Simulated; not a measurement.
# O started on an Al site and Al started in the widest void in spinel ZnAl2O4, 57 atoms, charge 0

Wanted: geometry and frontier levels of the defect cell, compared across PBEsol and HSE06.

Program: an electronic-structure code, PAW, plane waves. These are calculated values, not measurements.

## 1. Starting point

57 atoms (8 Zn, 16 Al, 33 O); a = 8.091 Å, b = 8.091 Å, c = 8.091 Å, α = 90.00°, β = 90.00°, γ = 90.00°. All atoms were shaken off their sites by about 0.02 Å along each axis. Defect site 1: (0.500, 0.500, 0.500). Defect site 2: (0.639, 0.375, 0.375).

The runs, in order: (2) PBEsol relaxation at the single k point (¼, ¼, ¼), on 8 threads of AMD EPYC 9R45; (3) HSE06 single point at the single k point (¼, ¼, ¼), on 8 threads of AMD EPYC 9R45.

## 2. Relaxing the atoms with PBEsol

File in.yaml:

```yaml
crystal:
  lattice:
    - [8.090807, 0.000000, 0.000000]
    - [0.000000, 8.090807, 0.000000]
    - [0.000000, 0.000000, 8.090807]
  atoms:
    - { symbol: Zn, position: [0.877468, 0.376069, 0.377558] }
    - { symbol: Zn, position: [0.374110, 0.877166, 0.370289] }
    - { symbol: Zn, position: [0.373114, 0.375204, 0.877157] }
    - { symbol: Zn, position: [0.125921, 0.124262, 0.123450] }
    - { symbol: Zn, position: [0.876675, 0.875424, 0.873350] }
    - { symbol: Zn, position: [0.620473, 0.625675, 0.121140] }
    - { symbol: Zn, position: [0.625245, 0.120749, 0.624807] }
    - { symbol: Zn, position: [0.125446, 0.625420, 0.623771] }
    - { symbol: Al, position: [0.500390, 0.000730, 0.000749] }
    - { symbol: Al, position: [0.747600, 0.252902, 0.999737] }
    - { symbol: Al, position: [0.751147, 0.994828, 0.247958] }
    - { symbol: Al, position: [0.000427, 0.502523, 0.998867] }
    - { symbol: Al, position: [0.248662, 0.745656, 0.000061] }
    - { symbol: Al, position: [0.001167, 0.001344, 0.499130] }
    - { symbol: Al, position: [0.249465, 0.249432, 0.499967] }
    - { symbol: Al, position: [0.248438, 0.503525, 0.253308] }
    - { symbol: Al, position: [0.498383, 0.251294, 0.253492] }
    - { symbol: Al, position: [0.745833, 0.753530, 0.501276] }
    - { symbol: Al, position: [0.247577, 0.002504, 0.747004] }
    - { symbol: Al, position: [0.751886, 0.497740, 0.749658] }
    - { symbol: Al, position: [0.000043, 0.750420, 0.245499] }
    - { symbol: Al, position: [0.997294, 0.251333, 0.748946] }
    - { symbol: Al, position: [0.498100, 0.747423, 0.751102] }
    - { symbol: Al, position: [0.642226, 0.377141, 0.373970] }
    - { symbol: O, position: [0.514713, 0.016270, 0.235792] }
    - { symbol: O, position: [0.735491, 0.236000, 0.235617] }
    - { symbol: O, position: [0.514763, 0.241214, 0.014389] }
    - { symbol: O, position: [0.737205, 0.013194, 0.017146] }
    - { symbol: O, position: [0.015038, 0.516285, 0.235250] }
    - { symbol: O, position: [0.237431, 0.736322, 0.234055] }
    - { symbol: O, position: [0.014343, 0.736974, 0.016400] }
    - { symbol: O, position: [0.238051, 0.512063, 0.011965] }
    - { symbol: O, position: [0.011705, 0.015200, 0.736742] }
    - { symbol: O, position: [0.236413, 0.233264, 0.739014] }
    - { symbol: O, position: [0.010862, 0.236621, 0.514067] }
    - { symbol: O, position: [0.239962, 0.013906, 0.509541] }
    - { symbol: O, position: [0.503647, 0.500618, 0.499466] }
    - { symbol: O, position: [0.265160, 0.267501, 0.269110] }
    - { symbol: O, position: [0.487662, 0.487745, 0.262625] }
    - { symbol: O, position: [0.488126, 0.265870, 0.484503] }
    - { symbol: O, position: [0.261521, 0.486655, 0.486402] }
    - { symbol: O, position: [0.510167, 0.513495, 0.735761] }
    - { symbol: O, position: [0.738810, 0.737105, 0.737109] }
    - { symbol: O, position: [0.516670, 0.733613, 0.514409] }
    - { symbol: O, position: [0.736516, 0.511807, 0.512131] }
    - { symbol: O, position: [0.763980, 0.762509, 0.261956] }
    - { symbol: O, position: [0.985258, 0.985892, 0.262034] }
    - { symbol: O, position: [0.987902, 0.765759, 0.485100] }
    - { symbol: O, position: [0.763777, 0.981350, 0.485200] }
    - { symbol: O, position: [0.762340, 0.263773, 0.767019] }
    - { symbol: O, position: [0.989449, 0.490101, 0.767961] }
    - { symbol: O, position: [0.989495, 0.263679, 0.985544] }
    - { symbol: O, position: [0.766687, 0.486357, 0.982782] }
    - { symbol: O, position: [0.264501, 0.762280, 0.767934] }
    - { symbol: O, position: [0.485995, 0.987558, 0.768149] }
    - { symbol: O, position: [0.487821, 0.766347, 0.987430] }
    - { symbol: O, position: [0.264019, 0.982503, 0.988054] }
  symmetry: { detect: false }
kpoints:
  mp_grid: { grid: [1, 1, 1], shift: [0.25, 0.25, 0.25] }
hamiltonian:
  xc: pbesol
scf:
  occupations: { method: fermi_dirac, width: 0.01 }
relax:
  f_tol: 0.03
  max_steps: 80
  escape_saddle: false
  adjacent_minimum: "off"
output:
  forces: true
  eigenvalues: true
  populations: true
```

The run is started by

```sh
$ dft run in.yaml --threads 8 --pin off --max-ram 13300MiB --runs-dir r --events-out ev --progress --plain
```

Standard output:

```text
Pseudopotentials: kind: paw
Functional definition: PBEsol
  exchange = pbesol_x
  correlation = pbesol_c
Crystal: 57 atoms, lattice volume = 529.634 Å³
Basis set: ecut = 420 eV, 10395 PW (Γ), exchange–correlation on 120×120×120 points (8 copies of the dense FFT grid, shifted against one another)
Bands: 228, of which v1, the nominal top of the filled ones, is band 171 counted from 1 (170 counted from 0)
Symmetry: 1 space group operations
k-points: 1
Non-local potential: Zn, projectors of the file, l = 0: 2, l = 1: 2, l = 2: 3, l = 3: 1
Non-local potential: Al, projectors of the file, l = 0: 2, l = 1: 2, l = 2: 1
Non-local potential: O, projectors of the file, l = 0: 2, l = 1: 2, l = 2: 1
PAW form: soft (Blöchl's): semilocal exchange-correlation on the pseudo side does not see the compensation charge
PAW frozen core: Zn, regenerated for the run's functional, and the local potential with it (the file was generated under x = pbe(κ = 0.804, μ = 0.2195149727645171), c = pbe(β = 0.06672455060314922))
PAW frozen core: Al, regenerated for the run's functional, and the local potential with it (the file was generated under x = pbe(κ = 0.804, μ = 0.2195149727645171), c = pbe(β = 0.06672455060314922))
PAW frozen core: O, regenerated for the run's functional, and the local potential with it (the file was generated under x = pbe(κ = 0.804, μ = 0.2195149727645171), c = pbe(β = 0.06672455060314922))
PAW one-centre angular grid: Zn, 590 points (default); XC on 64 Gauss nodes
PAW one-centre angular grid: Al, 110 points (default); XC on 64 Gauss nodes
PAW one-centre angular grid: O, 110 points (default); XC on 64 Gauss nodes
Initial density: superposition of atomic densities (neutral atoms: chi_scale 0, normalization atom), corrected by the library's trained network
Initial wavefunctions: pseudopotential atomic-orbital guess
Functional: x = pbesol(κ = 0.804, μ = 0.12345679012345678), c = pbesol(β = 0.046)
SCF iter   1: F=—  HF=-53193.571346 eV  |F-HF|=—  |Δ(HF+E_count)|=         —  Δρ=3.35e-2  dr2=3.81e0  ethr=1.77e-3  ⟨swp⟩=6.0  Hψ=999  notcnv=0  defer=36
preconditioner: auto → Resta (q_TF=auto, 2.536 Å⁻¹)  ε∞=4.7  [insulator: Δε(μ)=0.089 eV  Ē_g=15.426 eV  σ=0.010 eV  W_gap=0.98  n_scr=146 (ndim 8)  ℏωp=29.8 eV  f_vac=0.000  D(μ)=4.51/eV (n_scr^D=18)  ε∞_Penn≈4.7]
SCF iter   2: F=—  HF=-53193.236645 eV  |F-HF|=—  |Δ(HF+E_count)|=   3.35e-1  Δρ=3.73e-2  dr2=3.15e0  ethr=1.11e-3  ⟨swp⟩=2.0  Hψ=408  notcnv=0  defer=51
SCF iter   3: F=—  HF=-53192.993944 eV  |F-HF|=—  |Δ(HF+E_count)|=   2.43e-1  Δρ=1.97e-2  dr2=1.01e0  ethr=9.21e-4  ⟨swp⟩=2.0  Hψ=178  notcnv=0  defer=51
SCF iter   4: F=—  HF=-53192.919649 eV  |F-HF|=—  |Δ(HF+E_count)|=   7.43e-2  Δρ=1.09e-2  dr2=2.89e-1  ethr=2.96e-4  ⟨swp⟩=2.0  Hψ=264  notcnv=0  defer=51
SCF iter   5: F=—  HF=-53192.925951 eV  |F-HF|=—  |Δ(HF+E_count)|=   6.30e-3  Δρ=2.23e-2  dr2=9.81e-1  ethr=8.46e-5  ⟨swp⟩=2.0  Hψ=182  notcnv=0  defer=51  recentre
SCF iter   6: F=—  HF=-53192.897189 eV  |F-HF|=—  |Δ(HF+E_count)|=   2.88e-2  Δρ=3.21e-3  dr2=2.75e-2  ethr=8.46e-5  ⟨swp⟩=1.0  Hψ=177  notcnv=0  defer=51
SCF iter   7: F=—  HF=-53192.899045 eV  |F-HF|=—  |Δ(HF+E_count)|=   1.86e-3  Δρ=1.07e-2  dr2=2.36e-1  ethr=8.05e-6  ⟨swp⟩=2.0  Hψ=322  notcnv=0  defer=51
SCF iter   8: F=—  HF=-53192.895919 eV  |F-HF|=—  |Δ(HF+E_count)|=   3.13e-3  Δρ=9.54e-3  dr2=2.06e-1  ethr=8.05e-6  ⟨swp⟩=2.0  Hψ=320  notcnv=0  defer=51
SCF iter   9: F=—  HF=-53192.892515 eV  |F-HF|=—  |Δ(HF+E_count)|=   3.40e-3  Δρ=1.79e-3  dr2=5.26e-3  ethr=8.05e-6  ⟨swp⟩=1.0  Hψ=177  notcnv=0  defer=51
SCF iter  10: F=—  HF=-53192.894846 eV  |F-HF|=—  |Δ(HF+E_count)|=   2.33e-3  Δρ=5.25e-4  dr2=9.75e-4  ethr=1.54e-6  ⟨swp⟩=1.0  Hψ=228  notcnv=0  defer=51
SCF iter  11: F=—  HF=-53192.894838 eV  |F-HF|=—  |Δ(HF+E_count)|=   7.99e-6  Δρ=6.37e-4  dr2=1.09e-3  ethr=2.85e-7  ⟨swp⟩=1.0  Hψ=177  notcnv=0  defer=51
SCF iter  12: F=-53192.894790 eV  HF=-53192.894806 eV  |F-HF|=1.61e-5  |Δ(HF+E_count)|=   3.17e-5  Δρ=7.14e-5  dr2=2.11e-5  ethr=6.58e-9  ⟨swp⟩=17.0  Hψ=1370  notcnv=0
SCF 1 converged in 12 iterations: F = -53192.894790 eV  dr2 = 2.11e-5
relax step   1: F+E_penalty+E_count = -53192.89479027 eV  Δ(F+E_penalty+E_count) = +0.000e0 eV  max|allowed force component| = 1.078e1 eV/Å  Δτ_max = 0.0000 Å  (12 SCF iters, dr2 threshold 2.25e-5 eV, accepted)
[... from here on, the SCF cycles and remarks between the steps are left out ...]
relax step   2: F+E_penalty+E_count = -53201.29236726 eV  Δ(F+E_penalty+E_count) = -8.398e0 eV  max|allowed force component| = 5.610e0 eV/Å  Δτ_max = 0.1999 Å  (15 SCF iters, dr2 threshold 1.00e-4 eV, accepted)
relax step   3: F+E_penalty+E_count = -53205.49953780 eV  Δ(F+E_penalty+E_count) = -4.207e0 eV  max|allowed force component| = 2.019e0 eV/Å  Δτ_max = 0.1947 Å  (18 SCF iters, dr2 threshold 1.00e-4 eV, accepted)
relax step   4: F+E_penalty+E_count = -53206.51632283 eV  Δ(F+E_penalty+E_count) = -1.017e0 eV  max|allowed force component| = 1.209e0 eV/Å  Δτ_max = 0.1963 Å  (17 SCF iters, dr2 threshold 1.00e-4 eV, accepted)
relax step   5: F+E_penalty+E_count = -53207.26876943 eV  Δ(F+E_penalty+E_count) = -7.524e-1 eV  max|allowed force component| = 2.524e0 eV/Å  Δτ_max = 0.1923 Å  (7 SCF iters, dr2 threshold 1.00e-4 eV, accepted)
relax step   6: F+E_penalty+E_count = -53208.00460983 eV  Δ(F+E_penalty+E_count) = -7.358e-1 eV  max|allowed force component| = 1.863e0 eV/Å  Δτ_max = 0.1957 Å  (6 SCF iters, dr2 threshold 1.00e-4 eV, accepted)
relax step   7: F+E_penalty+E_count = -53208.61083012 eV  Δ(F+E_penalty+E_count) = -6.062e-1 eV  max|allowed force component| = 1.185e0 eV/Å  Δτ_max = 0.1918 Å  (7 SCF iters, dr2 threshold 1.00e-4 eV, accepted)
relax step   8: F+E_penalty+E_count = -53209.20924779 eV  Δ(F+E_penalty+E_count) = -5.984e-1 eV  max|allowed force component| = 1.092e0 eV/Å  Δτ_max = 0.2000 Å  (6 SCF iters, dr2 threshold 1.00e-4 eV, accepted)
relax step   9: F+E_penalty+E_count = -53209.80976102 eV  Δ(F+E_penalty+E_count) = -6.005e-1 eV  max|allowed force component| = 8.396e-1 eV/Å  Δτ_max = 0.1948 Å  (6 SCF iters, dr2 threshold 1.00e-4 eV, accepted)
relax step  10: F+E_penalty+E_count = -53210.42192540 eV  Δ(F+E_penalty+E_count) = -6.122e-1 eV  max|allowed force component| = 9.484e-1 eV/Å  Δτ_max = 0.1951 Å  (6 SCF iters, dr2 threshold 1.00e-4 eV, accepted)
relax step  11: F+E_penalty+E_count = -53210.99523449 eV  Δ(F+E_penalty+E_count) = -5.733e-1 eV  max|allowed force component| = 7.082e-1 eV/Å  Δτ_max = 0.1950 Å  (6 SCF iters, dr2 threshold 1.00e-4 eV, accepted)
relax step  12: F+E_penalty+E_count = -53211.45342475 eV  Δ(F+E_penalty+E_count) = -4.582e-1 eV  max|allowed force component| = 3.981e-1 eV/Å  Δτ_max = 0.2000 Å  (6 SCF iters, dr2 threshold 1.00e-4 eV, accepted)
relax step  13: F+E_penalty+E_count = -53211.58916480 eV  Δ(F+E_penalty+E_count) = -1.357e-1 eV  max|allowed force component| = 1.400e-1 eV/Å  Δτ_max = 0.2000 Å  (6 SCF iters, dr2 threshold 5.01e-5 eV, accepted)
relax step  14: F+E_penalty+E_count = -53211.60301329 eV  Δ(F+E_penalty+E_count) = -1.385e-2 eV  max|allowed force component| = 1.118e-1 eV/Å  Δτ_max = 0.1600 Å  (6 SCF iters, dr2 threshold 2.43e-6 eV, accepted)
relax step  15: F+E_penalty+E_count = -53211.60398417 eV  Δ(F+E_penalty+E_count) = -9.709e-4 eV  max|allowed force component| = 2.328e-2 eV/Å  Δτ_max = 0.0268 Å  (6 SCF iters, dr2 threshold 1.55e-6 eV, accepted)
relax step  16: F+E_penalty+E_count = -53211.60398420 eV  Δ(F+E_penalty+E_count) = -2.579e-8 eV  max|allowed force component| = 2.326e-2 eV/Å  Δτ_max = 0.0000 Å  (6 SCF iters, accepted)
SCF converged after 6 iterations
Free energy (F): -53211.603984 eV
Harris-Foulkes:  -53211.603984 eV  (|F-HF|=5.82e-11)
Internal energy: -53211.603984 eV  (E = F + TS)
E sigma→0 (E₀):  -53211.603984 eV
Fermi energy:    10.282356 eV
--- Per-component energies (eV) ---
  E_band       = 566.555532
  E_kinetic    = 7348.115668
  E_local      = -24887.512211  (includes V_loc(G=0)·N_el)
  E_nonlocal   = 6712.982732
  E_hartree    = 9951.170351
  E_xc         = -4160.977956
  E_vxc        = -4028.204812  (∫ρ·V_xc dr)
  E_paw        = -26681.711579  (= ΣΔE_a)
  E_vpaw       = -4481.246541  (= ΣTr[D̂ρ^β])
  E_aug_tail   = 0.079648  (compensation charges beyond the density's cutoff)
  E_ewald      = -21501.600202
  E_core_change = 7.849565  (= ΣΔE_core)
  E_smearing   = -0.000000  (= −TS)
  E_closure    = 0.000000  (closes the sum)
  Σ components = -53211.603984   (vs F -53211.603984, Δ=0.00e0)
--- Forces (eV/Å), atoms counted from 1 ---
  atom   1  Zn     0.00303059     0.00091545    -0.00313015
  atom   2  Zn     0.00229593    -0.01562185     0.00385024
  atom   3  Zn    -0.00177385     0.00273550     0.00351496
  atom   4  Zn    -0.00047036     0.00072017    -0.00292172
  atom   5  Zn     0.00331434    -0.00202229     0.00081506
  atom   6  Zn     0.00027414     0.00351098    -0.00422590
  atom   7  Zn     0.00061576     0.00691281     0.00410544
  atom   8  Zn    -0.00287469     0.00244684    -0.00276445
  atom   9  Al     0.00257820    -0.00743891     0.00449812
  atom  10  Al     0.00517951     0.00275507    -0.00259492
  atom  11  Al     0.00139836     0.00019381    -0.00482967
  atom  12  Al    -0.00013260    -0.00118591    -0.00145056
  atom  13  Al     0.00125586    -0.00669483     0.00156623
  atom  14  Al     0.00081655    -0.00518335     0.00161893
  atom  15  Al    -0.00275907     0.00451577     0.00133095
  atom  16  Al    -0.00050827     0.01068744    -0.00121257
  atom  17  Al     0.00239917     0.00453521    -0.00165145
  atom  18  Al     0.01144558     0.00273336    -0.00035119
  atom  19  Al    -0.00481995    -0.00412644     0.00020897
  atom  20  Al     0.00491727    -0.00217605     0.00824600
  atom  21  Al     0.00287404    -0.00382225     0.00028457
  atom  22  Al    -0.00423262     0.00332854     0.00522507
  atom  23  Al    -0.00325946     0.00224967     0.01886185
  atom  24  Al    -0.00105488    -0.01647795    -0.00094739
  atom  25  O      0.00005284     0.00471536     0.00036714
  atom  26  O     -0.00219240    -0.00079737     0.00103657
  atom  27  O     -0.00076217    -0.00279542    -0.00019807
  atom  28  O     -0.00043277     0.00097698     0.00005270
  atom  29  O     -0.00002821    -0.00058969     0.00086883
  atom  30  O     -0.00098909     0.00242284    -0.00270824
  atom  31  O      0.00012746     0.00440167     0.00089519
  atom  32  O     -0.00013081     0.00026560     0.00060756
  atom  33  O     -0.00005218     0.00214802    -0.00169882
  atom  34  O      0.00219796    -0.00189048    -0.00286235
  atom  35  O      0.00158094    -0.00276240    -0.00133978
  atom  36  O     -0.00056563     0.00409009     0.00042647
  atom  37  O     -0.00857587     0.02326396    -0.01301362
  atom  38  O      0.00116864    -0.00310073     0.00299934
  atom  39  O     -0.00192481    -0.00533974     0.00315388
  atom  40  O     -0.00057762    -0.00645645     0.00087237
  atom  41  O      0.00279026    -0.00598503     0.00273276
  atom  42  O      0.00141607    -0.00200148    -0.00206796
  atom  43  O     -0.00390062     0.00134601    -0.00316442
  atom  44  O     -0.00359326     0.00168857    -0.00003504
  atom  45  O     -0.00204189    -0.00139838     0.00076942
  atom  46  O      0.00219816    -0.00006566     0.00002314
  atom  47  O      0.00139227     0.00162643     0.00157106
  atom  48  O     -0.00382739     0.00023038    -0.00108246
  atom  49  O      0.00117394     0.00333277    -0.00198627
  atom  50  O     -0.00159582    -0.00285569    -0.00275534
  atom  51  O      0.00010617    -0.00443338    -0.00194458
  atom  52  O      0.00146563    -0.00370144     0.00066397
  atom  53  O      0.00045021    -0.00447567     0.00147597
  atom  54  O     -0.00371053     0.00322782     0.00061857
  atom  55  O     -0.00135111     0.00260136    -0.00657093
  atom  56  O     -0.00056942     0.00449785    -0.00540221
  atom  57  O      0.00022553     0.00431334    -0.00035628
  max |Σ_I F_I| component: 3.40e-5 eV/Å
--- Band table (eV) ---
  k-point 0: bands = [... 159 lower levels ..., "6.9759", "6.9881", "6.9985", "7.0279", "7.0584", "7.1562", "7.1633", "7.2355", "7.3808", "7.4641", "8.0068", "8.1027", "12.4620", "13.5240", "13.7964", "13.8778", "14.1034", "14.4375", "14.6099", "14.6477", "14.8196", "15.6000", "15.7111", "15.7501", ... 45 higher levels ...]
--- Relaxed structure (16 steps of the walk, 16 accepted, 0 SCFs on fresh bases) ---
  F+E_penalty+E_count = -53211.60398420 eV   max|allowed force component| = 2.326e-2 eV/Å
  atoms:
    - { symbol: Zn, position: [0.8750455796802286, 0.3696182886533135, 0.3755283189072921] }
    - { symbol: Zn, position: [0.3485041660977778, 0.8887633860227181, 0.3435374950806395] }
[... 14 atoms left out ...]
    - { symbol: Al, position: [0.5022653029281849, 0.24063917898662285, 0.24555816094962363] }
[... 6 atoms left out ...]
    - { symbol: Al, position: [0.4984927461408545, 0.4808275975665277, 0.49368008313386574] }
[... 12 atoms left out ...]
    - { symbol: O, position: [0.4497105096736718, 0.6959240799638823, 0.4462029807444396] }
[... 1 atom left out ...]
    - { symbol: O, position: [0.4849252212238986, 0.4673752242452391, 0.25424888590708933] }
    - { symbol: O, position: [0.4889617518088614, 0.2514027335252759, 0.4840509751892864] }
    - { symbol: O, position: [0.2590001171908723, 0.46723941979173905, 0.47989005510611693] }
    - { symbol: O, position: [0.5152434674120688, 0.5155232411740935, 0.728007053765851] }
[... 1 atom left out ...]
    - { symbol: O, position: [0.5496691932425419, 0.8018284288743335, 0.5446111696845368] }
    - { symbol: O, position: [0.7328397285584994, 0.5155345829183222, 0.5102470214279373] }
[... 12 atoms left out; the next input holds them all, rounded ...]
--- Löwdin populations: 57 sites ---
  site symbol       q [e]
     0     Zn     10.4894
     1     Zn     10.4612
     2     Zn     10.4894
     3     Zn     10.4893
     4     Zn     10.4832
     5     Zn     10.4876
     6     Zn     10.4843
     7     Zn     10.4876
     8     Al      1.8195
     9     Al      1.8159
    10     Al      1.8069
    11     Al      1.8159
    12     Al      1.8188
    13     Al      1.8195
    14     Al      1.8143
    15     Al      1.8062
    16     Al      1.8144
    17     Al      1.8002
    18     Al      1.8069
    19     Al      1.8134
    20     Al      1.8188
    21     Al      1.8160
    22     Al      1.7999
    23     Al      1.8161
    24      O      6.8802
    25      O      6.8840
    26      O      6.8845
    27      O      6.8832
    28      O      6.8833
    29      O      6.8830
    30      O      6.8887
    31      O      6.8833
    32      O      6.8832
    33      O      6.8840
    34      O      6.8845
    35      O      6.8803
    36      O      6.5160
    37      O      6.8882
    38      O      6.8830
    39      O      6.8827
    40      O      6.8830
    41      O      6.8674
    42      O      6.8874
    43      O      6.4400
    44      O      6.8674
    45      O      6.8778
    46      O      6.8872
    47      O      6.8826
    48      O      6.8827
    49      O      6.8817
    50      O      6.8802
    51      O      6.8831
    52      O      6.8803
    53      O      6.8777
    54      O      6.8827
    55      O      6.8827
    56      O      6.8872
  spilling = 0.008252 (of n_electrons = 342.000000)
```

Wall time 35 s (8 threads of AMD EPYC 9R45, shared host); peak memory 1.1 GiB.

The walk:

| accepted step | energy change (eV) | largest force component (eV/Å) | SCF cycles |
| --- | --- | --- | --- |
| 1 | 0.000 | 10.781 | 12 |
| 2 | -8.398 | 5.610 | 15 |
| 3 | -12.605 | 2.019 | 18 |
| 4 | -13.622 | 1.209 | 17 |
| 5 | -14.374 | 2.524 | 7 |
| 6 | -15.110 | 1.863 | 6 |
| 7 | -15.716 | 1.185 | 7 |
| 8 | -16.314 | 1.092 | 6 |
| 9 | -16.915 | 0.840 | 6 |
| 10 | -17.527 | 0.948 | 6 |
| 11 | -18.100 | 0.708 | 6 |
| 12 | -18.559 | 0.398 | 6 |
| 13 | -18.694 | 0.140 | 6 |
| 14 | -18.708 | 0.112 | 6 |
| 15 | -18.709 | 0.023 | 6 |
| 16 | -18.709 | 0.023 | 6 |

Largest shifts, less the median shift:

| atom | shift (Å) | dx | dy | dz |
| --- | --- | --- | --- | --- |
| Al24 | 1.781 | -1.190 | 0.891 | 0.981 |
| O37 | 1.748 | -0.463 | 1.632 | -0.418 |
| O44 | 0.699 | 0.240 | 0.604 | 0.257 |
| Zn2 | 0.343 | -0.234 | 0.146 | -0.204 |
| Al18 | 0.169 | 0.160 | 0.012 | 0.052 |
| Al23 | 0.154 | 0.079 | 0.062 | 0.117 |
| O49 | 0.145 | 0.105 | 0.098 | 0.022 |
| O39 | 0.135 | -0.049 | -0.113 | -0.055 |

The shell about the placed atom O37 (Å):

| atom | before (Å) | after (Å) | own shift (Å) |
| --- | --- | --- | --- |
| O44 | 1.892 | 1.422 | 0.660 |
| Al24 | 1.813 | 1.825 | 1.730 |
| Zn2 | 3.387 | 1.948 | 0.314 |
| O41 | 1.965 | 2.425 | 0.167 |
| O39 | 1.923 | 2.432 | 0.180 |
| O30 | 3.590 | 2.534 | 0.142 |
| Al23 | 2.852 | 2.653 | 0.149 |
| Al18 | 2.833 | 2.663 | 0.196 |

Spacing of the frontier levels at the single k point (¼, ¼, ¼): 4.36 eV (8.103 to 12.462 eV).

(Part 1 of 2 ends here.)
